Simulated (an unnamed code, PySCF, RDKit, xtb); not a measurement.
# TiI3Cl: ranking a sample of isomers, part 2 of 2

Which of a sample of isomers of TiI3Cl is the most stable in the gas at 298.15 K, and what are its properties? The sample is small against all isomers, and the most stable one of this formula need not be in it. One structure proposed beforehand is put among the starts (marked given), to see whether the search confirms or beats it.

xtb, the unnamed code and PySCF; isolated molecules. Earlier steps stand in the parts before.

### Step 13. Density, orbitals and dipole (PBE0/def2-SVPD)

Contents of input.yaml:

```yaml
crystal:
  periodic: [false, false, false]
  atoms:
    - {symbol: Cl, position_ang: [-2.083877, 0.827442, -1.026059]}
    - {symbol: I, position_ang: [-1.496603, -2.875126, -0.227576]}
    - {symbol: I, position_ang: [0.735923, 0.131363, 1.475080]}
    - {symbol: I, position_ang: [1.098751, -0.677387, -2.541935]}
    - {symbol: Ti, position_ang: [-0.515198, -0.577879, -0.601439]}
basis:
  gaussian:
    orbitals: def2-SVPD
hamiltonian:
  xc: {name: PBE0}
output: {forces: true, orbitals: {seedname: orbitals}}
```

On the command line:

```sh
dft run input.yaml --threads 2 --pin off --max-ram 6090MiB --events-out events.jsonl --progress --plain --runs-dir runs
```

Log, cut to the lines that bear on the results:

```text
Warning: RAYON_NUM_THREADS=2 ignored (pool sized by the plan → 2); use --threads N
Functional definition: PBE0
  name "PBE0"
[...]
1929 factors; integrals over basis functions are off by at most 8.2e-4 eV
[...]
mean field -59931.87738204 eV, -2202.4558705044 hartree, gradient 6.4e-5 eV, S^2 0.000000; 0 other end points of the search recorded, 0 dependent functions left out
[...]
reference -59931.87744313 eV, -2202.4558727493 hartree; 57, 57 occupied and 109, 109 virtual orbitals, 1929 factors
Total energy: -59931.87744313 eV, -2202.4558727493 hartree
Atom 0 at    -2.083877     0.827442    -1.026059 Å, force    -0.209779     0.187924    -0.056783 eV/Å
Atom 1 at    -1.496603    -2.875126    -0.227576 Å, force    -0.029802    -0.051031     0.007582 eV/Å
Atom 2 at     0.735923     0.131363     1.475080 Å, force     0.024834     0.022533     0.049241 eV/Å
Atom 3 at     1.098751    -0.677387    -2.541935 Å, force     0.033711     0.002746    -0.049043 eV/Å
Atom 4 at    -0.515198    -0.577879    -0.601439 Å, force     0.181036    -0.162172     0.049002 eV/Å
Dipole moment:     0.087146    -0.078061     0.023587 e Å
```

It took 17 s on 2 threads of Arm Neoverse V1, shared host; peak memory 0.69 GiB.

### Step 14. Electronic excitations (TD-PBE0/def2-SVPD)

An in-house driver calls PySCF's response routines at TD-PBE0/def2-SVPD; it has no typed input.

Log:

```text
coarse grid: 37848 points
cycle   1  E = -2192.5931677947  dE = -8.546e+01  |g| = 6.084e+00  |ddm| = 1.694e+01
cycle   2  E = -2112.7224732370  dE =  7.987e+01  |g| = 1.513e+01  |ddm| = 8.131e+01
cycle   3  E = -2200.0309297546  dE = -8.731e+01  |g| = 2.791e+00  |ddm| = 7.991e+01
cycle   4  E = -2180.2456146718  dE =  1.979e+01  |g| = 8.132e+00  |ddm| = 1.187e+01
cycle   5  E = -2198.0199374256  dE = -1.777e+01  |g| = 4.655e+00  |ddm| = 8.480e+00
cycle   6  E = -2199.6033993842  dE = -1.583e+00  |g| = 3.760e+00  |ddm| = 7.320e-01
cycle   7  E = -2202.3951074512  dE = -2.792e+00  |g| = 3.993e-01  |ddm| = 2.425e+00
cycle   8  E = -2202.4279397281  dE = -3.283e-02  |g| = 2.913e-01  |ddm| = 1.069e+00
cycle   9  E = -2202.4552952656  dE = -2.736e-02  |g| = 4.673e-02  |ddm| = 3.651e-01
cycle  10  E = -2202.4558863995  dE = -5.911e-04  |g| = 1.987e-02  |ddm| = 6.713e-02
cycle  11  E = -2202.4560162197  dE = -1.298e-04  |g| = 4.391e-03  |ddm| = 2.638e-02
cycle  12  E = -2202.4560266651  dE = -1.045e-05  |g| = 8.130e-04  |ddm| = 1.081e-02
cycle  13  E = -2202.4560269209  dE = -2.558e-07  |g| = 5.412e-04  |ddm| = 1.951e-03
final grid: 67136 points
cycle  14  E = -2202.4558337984  dE =  1.453e-06  |g| = 2.481e-03  |ddm| = 3.242e-03
cycle  15  E = -2202.4557915919  dE =  4.221e-05  |g| = 1.271e-02  |ddm| = 1.395e-02
cycle  16  E = -2202.4558354557  dE = -4.386e-05  |g| = 2.112e-04  |ddm| = 1.180e-02
cycle  17  E = -2202.4558354710  dE = -1.528e-08  |g| = 2.617e-05  |ddm| = 3.154e-04
cycle  18  E = -2202.4558354714  dE = -3.597e-10  |g| = 9.931e-06  |ddm| = 5.658e-05
converged SCF energy = -2202.4558354714

Static polarisability (au): isotropic 165.457, principal 139.884 178.241 178.244

Singlet excitations
state   eV       nm        f      main configurations
  1   2.8056    441.9   0.00400   H->L 0.64, H->L+1 0.15, H-2->L 0.10
  2   2.8056    441.9   0.00400   H->L+1 0.64, H->L 0.15, H-1->L 0.10
  3   2.9442    421.1   0.00000   H-1->L 0.32, H-2->L+1 0.32, H-1->L+1 0.17
  4   3.0394    407.9   0.00353   H-2->L 0.31, H-1->L+1 0.31, H-1->L 0.17
  5   3.0879    401.5   0.01976   H-2->L+1 0.29, H-1->L 0.29
  6   3.0880    401.5   0.01976   H-1->L+1 0.29, H-2->L 0.29
  7   3.3233    373.1   0.00712   H->L+2 0.77
  8   3.3234    373.1   0.00712   H->L+3 0.77

Triplet excitations (Tamm-Dancoff, eV): 2.5730 2.5731 2.7888
```

The roots found:

```csv
excited state,energy (eV),strength
1,2.806,0.0040
2,2.806,0.0040
3,2.944,0.0000
4,3.039,0.0035
5,3.088,0.0198
6,3.088,0.0198
7,3.323,0.0071
8,3.323,0.0071
```

### Step 15. The cation at the same geometry (PBE0/def2-SVPD)

input.yaml: that of step 13 with these lines changed.

```diff
@@ -9,6 +9,5 @@
 basis:
-  gaussian:
-    orbitals: def2-SVPD
-hamiltonian:
-  xc: {name: PBE0}
-output: {forces: true, orbitals: {seedname: orbitals}}
+  gaussian: {orbitals: def2-SVPD}
+total_charge: 1
+magnetization: {spin_polarized: true, initial_magnetization: 1}
+hamiltonian: {xc: pbe0}
```

On the command line:

```sh
dft run input.yaml --threads 2 --pin off --max-ram 6090MiB --events-out events.jsonl --progress --plain --runs-dir runs
```

Log:

```text
Warning: RAYON_NUM_THREADS=2 ignored (pool sized by the plan → 2); use --threads N
[... 2 set-up lines as earlier in the session ...]
  parameter a = 0.25
  parameter kappa = 0.804
  parameter beta = 0.06672455060314922
  exchange = (1 - a)*pbe_x(kappa = kappa, mu = beta*pi^2/3) + a*exact_x
  correlation = pbe_c(beta = beta)
1929 factors; integrals over basis functions are off by at most 8.2e-4 eV
mean field evaluation 1: about -59917.0708 eV, gradient 3.2e1 eV
mean field evaluation 2: about -59886.7509 eV, gradient 6.5e1 eV
mean field evaluation 4: about -59921.0339 eV, gradient 1.5e1 eV
mean field evaluation 8: about -59922.4886 eV, gradient 3.1e-1 eV
mean field evaluation 16: about -59922.4900 eV, gradient 2.2e-3 eV
mean field evaluation 32: about -59922.4900 eV, gradient 2.6e-5 eV
mean field evaluation 64: about -59922.4462 eV, gradient 1.4e0 eV
mean field -59922.49003321 eV, -2202.1108917978 hartree, gradient 5.3e-6 eV, S^2 0.793023; 8 other end points of the search recorded, 0 dependent functions left out
reference -59922.49010481 eV, -2202.1108944293 hartree; 57, 56 occupied and 109, 110 virtual orbitals, 1929 factors
Total energy: -59922.49010481 eV, -2202.1108944293 hartree
```

Wall time 1.8 min (2 threads of Arm Neoverse V1, shared host); peak memory 1.1 GiB.

Difference from the parent: 9.39 eV.

### Step 16. The anion at the same geometry (PBE0/def2-SVPD)

input.yaml: that of step 15 with these lines changed.

```diff
@@ -9,5 +9,11 @@
 basis:
-  gaussian: {orbitals: def2-SVPD}
-total_charge: 1
-magnetization: {spin_polarized: true, initial_magnetization: 1}
-hamiltonian: {xc: pbe0}
+  gaussian:
+    orbitals: def2-SVPD
+total_charge: -1
+hamiltonian:
+  xc: pbe0
+magnetization:
+  spin_polarized: true
+  initial_magnetization: 1
+scf:
+  lower_state_search: off
```

On the command line:

```sh
dft run input.yaml --threads 2 --pin off --max-ram 6090MiB --events-out events.jsonl --progress --plain --runs-dir runs
```

Log, cut to the lines that bear on the results:

```text
Warning: RAYON_NUM_THREADS=2 ignored (pool sized by the plan → 2); use --threads N
[... 2 set-up lines as earlier in the session ...]
[...]
1929 factors; integrals over basis functions are off by at most 8.2e-4 eV
[...]
mean field -59934.81358230 eV, -2202.5637738739 hartree, gradient 7.7e-7 eV, S^2 0.755820; 0 other end points of the search recorded, 0 dependent functions left out
reference -59934.81362697 eV, -2202.5637755155 hartree; 58, 57 occupied and 108, 109 virtual orbitals, 1929 factors
Total energy: -59934.81362697 eV, -2202.5637755155 hartree
Checks for a lower state left out: stability, starts, cluster_reference, orbital_swaps, neighbouring_geometries, increment
```

Wall time 17 s (2 threads of Arm Neoverse V1, shared host); peak memory 0.76 GiB.

Parent less the species with the added electron: 2.94 eV.

### Step 17. The triplet at the same geometry (PBE0/def2-SVPD)

input.yaml: that of step 16 with these lines changed.

```diff
@@ -9,11 +9,4 @@
 basis:
-  gaussian:
-    orbitals: def2-SVPD
-total_charge: -1
-hamiltonian:
-  xc: pbe0
-magnetization:
-  spin_polarized: true
-  initial_magnetization: 1
-scf:
-  lower_state_search: off
+  gaussian: {orbitals: def2-SVPD}
+magnetization: {spin_polarized: true, initial_magnetization: 2}
+hamiltonian: {xc: pbe0}
```

On the command line:

```sh
dft run input.yaml --threads 2 --pin off --max-ram 6090MiB --events-out events.jsonl --progress --plain --runs-dir runs
```

Log, cut to the lines that bear on the results:

```text
Warning: RAYON_NUM_THREADS=2 ignored (pool sized by the plan → 2); use --threads N
[... 2 set-up lines as earlier in the session ...]
[...]
1929 factors; integrals over basis functions are off by at most 8.2e-4 eV
[...]
mean field -59929.82240619 eV, -2202.3803515347 hartree, gradient 2.1e-6 eV, S^2 2.009126; 8 other end points of the search recorded, 0 dependent functions left out
reference -59929.82246454 eV, -2202.3803536792 hartree; 58, 56 occupied and 108, 110 virtual orbitals, 1929 factors
Total energy: -59929.82246454 eV, -2202.3803536792 hartree
```

Run time: 2.3 min. Hardware: 2 threads of Arm Neoverse V1, shared host; peak memory 1.2 GiB.

It lies 2.05 eV above the singlet.

### Step 18. Summary of results

This closing draws on all 2 parts.

| quantity | value |
| --- | --- |
| lowest structure found | [Cl][Ti]([I])([I])[I], singlet |
| next finalist | [Cl][Ti]([I])([I])[I] ‡, triplet, 40.6 kcal/mol higher in G |
| share at equilibrium, among the finalists | 100.0 % |
| funnel | 8 starts, 2 minima at GFN2-xTB from these starts, 2 screening runs, 2 relaxed, 2 ranked |
| dipole moment (PBE0/def2-SVPD) | 0.57 D |
| HOMO energy (PBE0/def2-SVPD) | -7.80 eV |
| LUMO energy (PBE0/def2-SVPD) | -3.80 eV |
| HOMO–LUMO gap (PBE0/def2-SVPD) | 4.00 eV |
| lowest excitation (TD-PBE0/def2-SVPD) | 2.81 eV (f = 0.004) |
| lowest triplet excitation, same level, Tamm-Dancoff | 2.57 eV |
| vertical ionisation energy | 9.39 eV |
| vertical electron affinity | 2.94 eV |
| vertical triplet less singlet | +2.05 eV |

The lowest structure found is `[Cl][Ti]([I])([I])[I]`. The margin of 40.6 kcal/mol over the next finalist is beyond the usual error of the last level; it says nothing of structures that weren't ranked. HF/def2-SVP favours the triplet [Cl][Ti]([I])([I])[I]. A large T1 diagnostic among the finalists warns that one reference determinant may not suffice. It concerns: the winner. Spin-orbit coupling, which matters for elements this heavy, is left out. The structure proposed beforehand is the winner, but it had no rival of another bonding pattern. The search is not exhaustive (a finite list of starts, one conformer a finalist), so a lower isomer can't be ruled out. Only 1 drawn pattern was tried, so whole families of isomers are missing, and the result ranks this sample alone.

‡ marks the bonded skeleton alone, with all bonds drawn single: no Lewis structure was assigned that passes a check against the bond lengths.
